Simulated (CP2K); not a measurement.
# C4H8Si (SMILES C=C=C[SiH2]C) at PM6

Aim: the energy change on altering one bond length of C4H8Si at PM6, from 2 runs. 

Program for the calculation: CP2K 2026.2.

4 further runs of the same task are left out: 2 that didn't finish, 2 set aside as unsound or not needed.

## Step 1: The molecule

C4H8Si has 13 atoms, charge 0, and is taken as a singlet. As SMILES, `C=C=C[SiH2]C`. Geometry: a rough force-field guess. This is one conformer, not always the lowest.

Bond lengths: C1–C2 1.280 Å, C2–C3 1.306 Å, C3–Si4 1.852 Å, Si4–C5 1.778 Å, C1–H6 1.050 Å, C1–H7 1.135 Å, C3–H8 1.028 Å, Si4–H9 1.473 Å, Si4–H10 1.519 Å, C5–H11 1.055 Å, C5–H12 1.118 Å, C5–H13 1.064 Å. Some angles: C1–C2–C3 178.5°, C2–C3–Si4 118.6°, C3–Si4–C5 116.8°, C2–C1–H6 126.7°, C2–C1–H7 118.5°, C2–C3–H8 120.9°, Si4–C3–H8 120.2°, C3–Si4–H9 105.7°, C3–Si4–H10 104.1°, C5–Si4–H9 112.7°.

## Step 2: Energy and forces at PM6

Contents of molecule.xyz:

```xyz
13

C     -0.371300     2.099200     1.453100
C     -0.783300     0.975000     0.999200
C     -1.184100    -0.187700     0.558500
Si    -0.338700    -0.916000    -0.920100
C      1.434200    -1.033400    -0.851600
H      0.286900     2.248600     2.256900
H     -0.803500     3.051700     1.012900
H     -1.885600    -0.734200     1.073900
H     -0.812300    -0.133300    -2.074200
H     -0.961800    -2.293700    -1.061700
H      1.829200    -1.498100    -1.712300
H      1.900400    -0.023800    -0.732300
H      1.710400    -1.589100     0.012400
```

Contents of mol.inp:

```
&GLOBAL
   PROJECT_NAME mol
   RUN_TYPE ENERGY_FORCE
   PRINT_LEVEL MEDIUM
&END

&FORCE_EVAL
   METHOD Quickstep
   &DFT
      CHARGE 0
      MULTIPLICITY 1
      &QS
         METHOD PM6
         EPS_DEFAULT 1.0E-10
         &SE
            &COULOMB
               CUTOFF [angstrom] 50
               RC_RANGE [angstrom] 0
            &END
            &EXCHANGE
               CUTOFF [angstrom] 50
               RC_RANGE [angstrom] 0
            &END
         &END
      &END
      &POISSON
         PERIODIC NONE
         POISSON_SOLVER ANALYTIC
      &END
      &SCF
         SCF_GUESS ATOMIC
         EPS_SCF 1.0E-07
         MAX_SCF 100
         ADDED_MOS 4
         &DIAGONALIZATION
            ALGORITHM STANDARD
         &END
         &MIXING
            METHOD DIRECT_P_MIXING
            ALPHA 0.4
         &END
      &END
      &PRINT
         &MOMENTS
            PERIODIC F
            REFERENCE COM
            MAX_MOMENT 1
         &END
         &MO ON
            ENERGIES T
            OCCUPATION_NUMBERS T
            NDIGITS 6
            &EACH
               QS_SCF 0
            &END
            ADD_LAST NUMERIC
         &END
         &HIRSHFELD OFF
         &END
      &END
   &END
   &SUBSYS
      &CELL
         ABC [angstrom] 19.8 21.3 20.3
         PERIODIC NONE
      &END
      &TOPOLOGY
         COORD_FILE_NAME molecule.xyz
         COORD_FILE_FORMAT XYZ
         &CENTER_COORDINATES
         &END
      &END
   &END
   &PRINT
      &FORCES ON
      &END
   &END
&END
```

Command:

```sh
OMP_NUM_THREADS=1 cp2k.psmp -i mol.inp -o mol.out
```

Output:

```text
CP2K| version string:                                       CP2K version 2026.2
[...]
 GLOBAL| Method name                                                        CP2K
[...]
 GLOBAL| Run type                                                   ENERGY_FORCE
[...]
                             - Atoms:                                         13
[...]
                             - Spherical basis functions:                     33
[...]
 Number of electrons:                                                         28
[...]
     1 P_Mix/Diag. 0.40E+00    0.0     0.74689759       -16.4181677741 -1.64E+01
[...]
    24 DIIS/Diag.  0.28E-07    0.0     0.00000003       -24.6438286387  1.42E-14
  *** SCF run converged in    24 steps ***
  Core-core repulsion energy [eV]:                           1823.64146385454478
  Core Hamiltonian energy [eV]:                             -1064.71537917666774
  Two-electron integral energy [eV]:                        -2859.03753092279203
  Electronic energy [eV]:                                   -2494.23414463806375
  Total energy [eV]:                                         -670.59268078351886
  Atomic reference energy [eV]:                               671.62730217204171
  Heat of formation [kcal/mol]:                                23.85893790827528
[...]
 SE_DIPOLE| Moment [Debye]         -1.02151343      -0.30949657      -0.34983818
 SE_DIPOLE| Derivative [a.u.]       0.00000000       0.00000000       0.00000000
 ENERGY| Total FORCE_EVAL ( QS ) energy [hartree]            -24.643828638724266
 FORCES| Atomic forces [hartree/bohr]
 FORCES|   Atom     x               y               z               |f|
 FORCES|      1 -1.49700114E-02  4.48642575E-02 -9.36003085E-03   4.82132038E-02
 FORCES|      2 -9.67156571E-03 -3.44944331E-02 -9.52918873E-03   3.70703458E-02
 FORCES|      3  3.60469539E-02  2.56855511E-02 -6.54855274E-03   4.47438707E-02
 FORCES|      4 -5.80820367E-02 -1.44213927E-02 -8.42437282E-03   6.04356651E-02
 FORCES|      5  1.83632126E-02  2.66873499E-02  9.97601651E-03   3.38960636E-02
 FORCES|      6  1.19028436E-02  3.07323650E-03  7.73727119E-03   1.45254203E-02
 FORCES|      7  1.03293803E-02 -1.46993259E-02  1.08758389E-02   2.10011940E-02
 FORCES|      8 -2.94517633E-02 -1.98429732E-02  1.21988353E-02   3.75494544E-02
 FORCES|      9  3.04893353E-03  6.74571903E-04 -1.23891983E-03   3.35945907E-03
 FORCES|     10  7.98502641E-03  1.08264332E-02 -2.88112398E-07   1.34525946E-02
 FORCES|     11  1.29231875E-02 -1.08906767E-02 -2.12442574E-02   2.71465299E-02
 FORCES|     12  1.09634729E-03 -3.73637647E-03 -2.50857862E-03   4.63200315E-03
 FORCES|     13  1.04794920E-02 -1.37262222E-02  1.80662272E-02   2.49923487E-02
[...]
```

Run time: 0.47 s. Hardware: 1 thread of Arm Neoverse N1, shared host; peak memory 0.14 GiB.

## Step 3: The distorted shape

Contents of molecule.xyz:

```xyz
13

C     -0.417935     1.998207     1.441166
C     -0.829935     0.874007     0.987266
C     -1.230735    -0.288693     0.546566
Si    -0.385335    -1.016993    -0.932034
C      1.387565    -1.134393    -0.863534
H      0.240265     2.147607     2.244966
H     -0.850135     2.950707     1.000966
H     -1.932235    -0.835193     1.061966
H     -0.858935    -0.234293    -2.086134
H     -1.008435    -2.394693    -1.073634
H      1.782565    -1.599093    -1.724234
H      1.900400    -0.023800    -0.732300
H      1.663765    -1.690093     0.000466
```

Contents of molecule.inp:

```
&global
    project molecule
    run_type ENERGY_FORCE
    print_level MEDIUM
&end

&force_eval
    method QUICKSTEP
    &dft
        charge 0
        multiplicity 1
        &qs
            method PM6
            eps_default 1.0E-10
            &se
                &coulomb
                    cutoff [angstrom] 50
                    rc_range [angstrom] 0
                &end
                &exchange
                    cutoff [angstrom] 50
                    rc_range [angstrom] 0
                &end
            &end
        &end
        # isolated system
        &poisson
            periodic NONE
            poisson_solver ANALYTIC
        &end
        &scf
            scf_guess ATOMIC
            eps_scf 1.0E-07
            max_scf 100
            added_mos 4
            &diagonalization
                algorithm STANDARD
            &end
            &mixing
                method DIRECT_P_MIXING
                alpha 0.4
            &end
        &end
        &print
            &moments
                periodic F
                reference COM
                max_moment 1
            &end
            &mo ON
                energies T
                occupation_numbers T
                ndigits 6
                &each
                    qs_scf 0
                &end
                add_last NUMERIC
            &end
            &hirshfeld OFF
            &end
        &end
    &end
    &subsys
        &cell
            abc [angstrom] 19.8 21.3 20.3
            periodic NONE
        &end
        &topology
            coord_file_name molecule.xyz
            coord_file_format XYZ
            &center_coordinates
            &end
        &end
    &end
    # extra output
    &print
        &forces ON
        &end
    &end
&end
```

Command:

```sh
OMP_NUM_THREADS=1 cp2k.psmp molecule.inp > molecule.out
```

Output:

```text
CP2K| version string:                                       CP2K version 2026.2
[...]
 GLOBAL| Method name                                                        CP2K
[...]
 GLOBAL| Run type                                                   ENERGY_FORCE
[...]
                             - Atoms:                                         13
[...]
                             - Spherical basis functions:                     33
[...]
 Number of electrons:                                                         28
[...]
     1 P_Mix/Diag. 0.40E+00    0.0     0.75192665       -16.4677061448 -1.65E+01
[...]
    23 DIIS/Diag.  0.68E-07    0.0     0.00000009       -24.6379554198 -1.71E-13
  *** SCF run converged in    23 steps ***
  Core-core repulsion energy [eV]:                           1819.15937625853462
  Core Hamiltonian energy [eV]:                             -1063.39419601755458
  Two-electron integral energy [eV]:                        -2852.39608521876198
  Electronic energy [eV]:                                   -2489.59223862693580
  Total energy [eV]:                                         -670.43286236840095
  Atomic reference energy [eV]:                               671.62730217204171
  Heat of formation [kcal/mol]:                                27.54443840652120
[...]
 SE_DIPOLE| Moment [Debye]         -1.12110749      -0.40960755      -0.35059974
 SE_DIPOLE| Derivative [a.u.]       0.00000000       0.00000000       0.00000000
 ENERGY| Total FORCE_EVAL ( QS ) energy [hartree]            -24.637955419781782
 FORCES| Atomic forces [hartree/bohr]
 FORCES|   Atom     x               y               z               |f|
 FORCES|      1 -1.48033916E-02  4.49923210E-02 -9.38438494E-03   4.82857747E-02
 FORCES|      2 -9.80885405E-03 -3.47729617E-02 -9.59698168E-03   3.73828108E-02
 FORCES|      3  3.58837909E-02  2.59124019E-02 -6.33488991E-03   4.47127482E-02
 FORCES|      4 -5.32990531E-02 -1.27066971E-02 -8.27174575E-03   5.54136354E-02
 FORCES|      5  3.34541476E-02  6.14100699E-02  1.40286282E-02   7.13244635E-02
 FORCES|      6  1.18511855E-02  3.06758091E-03  7.73850512E-03   1.44825796E-02
 FORCES|      7  1.03092432E-02 -1.47219135E-02  1.09059750E-02   2.10227382E-02
 FORCES|      8 -2.94508486E-02 -1.98344002E-02  1.21997099E-02   3.75444915E-02
 FORCES|      9  2.90874802E-03  6.61820784E-04 -1.23545714E-03   3.22880414E-03
 FORCES|     10  8.05510202E-03  1.08028629E-02  2.26098078E-05   1.34754231E-02
 FORCES|     11  1.33270041E-02 -8.33297493E-03 -1.99070286E-02   2.53640946E-02
 FORCES|     12 -1.94294834E-02 -4.55127762E-02 -7.17569425E-03   5.00040819E-02
 FORCES|     13  1.10024095E-02 -1.09653338E-02  1.70107542E-02   2.30360005E-02
[...]
```

Run time: 0.48 s. Hardware: 1 thread of Arm Neoverse N1, shared host; peak memory 0.14 GiB.

## Step 4: Outcome

At PM6:

| quantity | value |
| --- | --- |
| first shape: total energy | -24.64383 Eh |
| first shape: dipole moment | 1.12 D |
| first shape: HOMO energy | -9.74 eV |
| first shape: LUMO energy | 0.45 eV |
| first shape: HOMO–LUMO gap | 10.19 eV |
| first shape: heat of formation at this unrelaxed shape | 23.9 kcal/mol |
| first shape: largest force on an atom | 3.108 eV/Å |
| distorted shape: total energy | -24.63796 Eh |
| distorted shape: dipole moment | 1.24 D |
| distorted shape: HOMO energy | -9.73 eV |
| distorted shape: LUMO energy | 0.46 eV |
| distorted shape: HOMO–LUMO gap | 10.19 eV |
| distorted shape: heat of formation at this unrelaxed shape | 27.5 kcal/mol |
| distorted shape: largest force on an atom | 3.668 eV/Å |
| energy change with the C5–H12 bond stretched from 1.118 to 1.230 Å | 0.160 eV |

In words: With the C5–H12 bond stretched from 1.118 to 1.230 Å the energy rises by 0.16 eV (3.7 kcal/mol). The first shape isn't relaxed at this level, so the change isn't measured from a minimum. The largest force (first shape) is 3.11 eV/Å: the shape isn't a stationary point for this species at this level.
